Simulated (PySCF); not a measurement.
# C2H9BNSi− (SMILES [BH3-]N1CC[SiH2]1) at 6 levels

Aim: a comparison of 6 runs (SVWN5/3-21G, B3LYP/6-31G*, PBE0/def2-SVP, SVWN5/pcseg-1, wB97X/def2-SVPD) of C2H9BNSi−. 

The results are computed with PySCF 2.14.0.

## 1. The system as given

The species is C2H9BNSi− (14 atoms), meant as a singlet with charge -1. SMILES: `[BH3-]N1CC[SiH2]1`. The coordinates come from a GFN2-xTB relaxation.

Bond lengths: B1–N2 1.547 Å, N2–C3 1.455 Å, C3–C4 1.534 Å, N2–Si5 1.682 Å, C4–Si5 1.913 Å, B1–H6 1.218 Å, B1–H7 1.224 Å, B1–H8 1.226 Å, C3–H9 1.101 Å, C3–H10 1.101 Å, C4–H11 1.090 Å, C4–H12 1.090 Å, Si5–H13 1.490 Å, Si5–H14 1.488 Å. Some angles: B1–N2–C3 123.0°, B1–N2–Si5 139.5°, C3–N2–Si5 97.3°, N2–C3–C4 98.9°, C3–C4–Si5 85.7°, N2–Si5–C4 78.1°, N2–B1–H6 108.2°, N2–B1–H7 109.1°, N2–B1–H8 109.2°, N2–C3–H9 111.7°.

## 2. Energy and forces at SVWN5/3-21G (run 1)

File input.py:

```python
import pyscf.grad
from pyscf import gto, dft

mol = gto.M(
    atom='''
B   -1.046190   1.445690   0.988380
N   -0.152020   0.392750   0.291810
C   -0.622760  -0.454370  -0.793680
C    0.651610  -1.276260  -1.022520
Si   1.390190  -0.265770   0.424400
H   -0.375990   2.019430   1.828710
H   -1.455540   2.239950   0.151350
H   -1.998870   0.882100   1.514910
H   -0.931820   0.138760  -1.667840
H   -1.488920  -1.062960  -0.492560
H    0.513590  -2.346960  -0.872980
H    1.090520  -1.129510  -2.009080
H    1.821540  -1.104490   1.577940
H    2.604650   0.521650   0.081170
''',
    verbose=4,
    basis='3-21g',
    max_memory=1860,
    charge=-1,
)

myscf = dft.RKS(mol, xc='svwn')
myscf.conv_tol = 1e-10
myscf.grids.level = 5
myscf.kernel()
if not myscf.converged:
    myscf = myscf.newton().run(myscf.mo_coeff, myscf.mo_occ)

etot = myscf.e_tot
print('Final energy', etot)
grad = myscf.Gradients().kernel()
myscf.analyze()
```

Run with:

```console
$ OMP_NUM_THREADS=1 python input.py
```

Output:

```text
PySCF version 2.14.0

[... 112 lines left out ...]
MO #2   energy= -13.5565299476326  occ= 2
[... 12 lines left out ...]
MO #15  energy= -0.253540112790157 occ= 2
[... 12 lines left out ...]
MO #28  energy= 0.262624804309891  occ= 0
[... 12 lines left out ...]
MO #41  energy= 0.538957786230827  occ= 0
[... 12 lines left out ...]
MO #54  energy= 1.16624191134357   occ= 0
[... 12 lines left out ...]
MO #67  energy= 2.74642503428702   occ= 0
[... 85 lines left out ...]
WARN: System has nonzero charge -1; the dipole moment is origin-dependent.
Location of origin: [0. 0. 0.]

Dipole moment(X, Y, Z, Debye):  2.44084, -4.78826, -3.76872
```

It took 33 s on 1 thread of Intel Xeon at 2.50GHz (Skylake/Cascade Lake), shared host; peak memory 0.38 GiB.

## 3. Energy and gradient at B3LYP/6-31G(d) (spherical functions) (run 2)

File run.py:

```python
from pyscf import gto, dft

mol = gto.Mole()
mol.atom = [
    ('B', (-1.046190, 1.445690, 0.988380)),
    ('N', (-0.152020, 0.392750, 0.291810)),
    ('C', (-0.622760, -0.454370, -0.793680)),
    ('C', (0.651610, -1.276260, -1.022520)),
    ('Si', (1.390190, -0.265770, 0.424400)),
    ('H', (-0.375990, 2.019430, 1.828710)),
    ('H', (-1.455540, 2.239950, 0.151350)),
    ('H', (-1.998870, 0.882100, 1.514910)),
    ('H', (-0.931820, 0.138760, -1.667840)),
    ('H', (-1.488920, -1.062960, -0.492560)),
    ('H', (0.513590, -2.346960, -0.872980)),
    ('H', (1.090520, -1.129510, -2.009080)),
    ('H', (1.821540, -1.104490, 1.577940)),
    ('H', (2.604650, 0.521650, 0.081170)),
]
mol.charge = -1
mol.spin = 0
mol.verbose = 4
mol.basis = '6-31g*'
mol.max_memory = 1860
mol.build()

calc0 = dft.RKS(mol, xc='b3lyp')
calc0.grids.level = 5
calc0.conv_tol = 1e-10
calc0.kernel()
if not calc0.converged:
    calc0 = calc0.newton().run(calc0.mo_coeff, calc0.mo_occ)

e_final = calc0.e_tot
print('E = %.10f Eh' % e_final)
grad = calc0.nuc_grad_method().kernel()
calc0.analyze()
```

Run with:

```console
$ OMP_NUM_THREADS=1 python run.py
```

Output:

```text
PySCF version 2.14.0

[... 113 lines left out ...]
MO #7   energy= -3.46561562671825  occ= 2
[... 16 lines left out ...]
MO #24  energy= -0.0056470552128145 occ= 2
[... 16 lines left out ...]
MO #41  energy= 0.518614192339498  occ= 0
[... 16 lines left out ...]
MO #58  energy= 1.05033722883521   occ= 0
[... 16 lines left out ...]
MO #75  energy= 1.862639231915     occ= 0
[... 16 lines left out ...]
MO #92  energy= 2.97648579284997   occ= 0
[... 110 lines left out ...]
WARN: System has nonzero charge -1; the dipole moment is origin-dependent.
Location of origin: [0. 0. 0.]

Dipole moment(X, Y, Z, Debye):  2.54685, -4.68083, -3.61123
```

Wall time 1.7 min (1 thread of Intel Xeon at 2.50GHz (Skylake/Cascade Lake), shared host); peak memory 0.94 GiB.

Runs 3 to 5 aren't shown in full; the table further down has their settings and results.

## 4. Energy and forces at wB97X/def2-SVPD (run 6)

File geometry.xyz:

```xyz
14
C2H9BNSi
B     -1.046190     1.445690     0.988380
N     -0.152020     0.392750     0.291810
C     -0.622760    -0.454370    -0.793680
C      0.651610    -1.276260    -1.022520
Si     1.390190    -0.265770     0.424400
H     -0.375990     2.019430     1.828710
H     -1.455540     2.239950     0.151350
H     -1.998870     0.882100     1.514910
H     -0.931820     0.138760    -1.667840
H     -1.488920    -1.062960    -0.492560
H      0.513590    -2.346960    -0.872980
H      1.090520    -1.129510    -2.009080
H      1.821540    -1.104490     1.577940
H      2.604650     0.521650     0.081170
```

File input.py:

```python
from pyscf import gto, dft

molecule = gto.M(
    atom='geometry.xyz',
    charge=-1,
    spin=0,
    verbose=4,
    max_memory=1860,
    basis='def2-svpd',
)

mf = dft.RKS(molecule, xc='wb97x')
mf.conv_tol = 1e-10
mf.grids.level = 5
mf.kernel()
if not mf.converged:
    mf = mf.newton().run(mf.mo_coeff, mf.mo_occ)

energy = mf.e_tot
print('E = %.10f Eh' % energy)
grad = mf.nuc_grad_method().kernel()
dip = mf.dip_moment()
pop, q = mf.mulliken_pop()
```

Run with:

```console
$ OMP_NUM_THREADS=1 python input.py
```

Output:

```text
PySCF version 2.14.0

[... 83 lines left out ...]
converged SCF energy = -450.501921270033
[... 14 lines left out ...]
WARN: System has nonzero charge -1; the dipole moment is origin-dependent.
[... 2 lines left out ...]
Dipole moment(X, Y, Z, Debye):  2.75970, -4.81296, -3.65330
[... 191 lines left out ...]
charge of   13H =      0.08661
```

Wall time 8.3 min (1 thread of Intel Xeon at 2.50GHz (Skylake/Cascade Lake), shared host); peak memory 2.4 GiB.

## 5. The series

```csv
run,level,Cartesian functions,energy (Eh),HOMO energy (eV),LUMO energy (eV),HOMO–LUMO gap (eV),wall time
1,SVWN5/3-21G,no,-445.650374,1.10,4.01,2.91,33 s
2,B3LYP/6-31G* (spherical functions),no,-450.739611,-0.15,4.61,4.77,1.7 min
3,B3LYP/6-31G* (Cartesian functions),yes,-450.744169,-0.15,4.60,4.76,1.8 min
4,PBE0/def2-SVP,no,-450.210820,-0.66,4.80,5.45,2.1 min
5,SVWN5/pcseg-1,no,-448.043485,0.33,3.21,2.88,1.7 min
6,wB97X/def2-SVPD,no,-450.501921,-3.21,5.62,8.83,8.3 min
```

## 6. Results

| quantity | value |
| --- | --- |
| run 6: total energy | -450.50192 Eh |
| run 6: HOMO energy | -3.21 eV |
| run 6: LUMO energy | 5.62 eV |
| run 6: HOMO–LUMO gap (to an unbound level, set by the basis) | 8.83 eV |
| run 6: largest force on an atom | 1.186 eV/Å |

In words: The HOMO–LUMO gap runs from 2.88 eV (SVWN5/pcseg-1) to 8.83 eV (wB97X/def2-SVPD). The two ends differ in method and basis. The empty levels of an anion lie above zero and hang on the basis. Totals of different functionals can't be ranked against each other. In runs 1, 5 the HOMO lies above zero, so the outermost electron may be held by the basis alone. All runs together took 16 min, the longest 8.3 min.
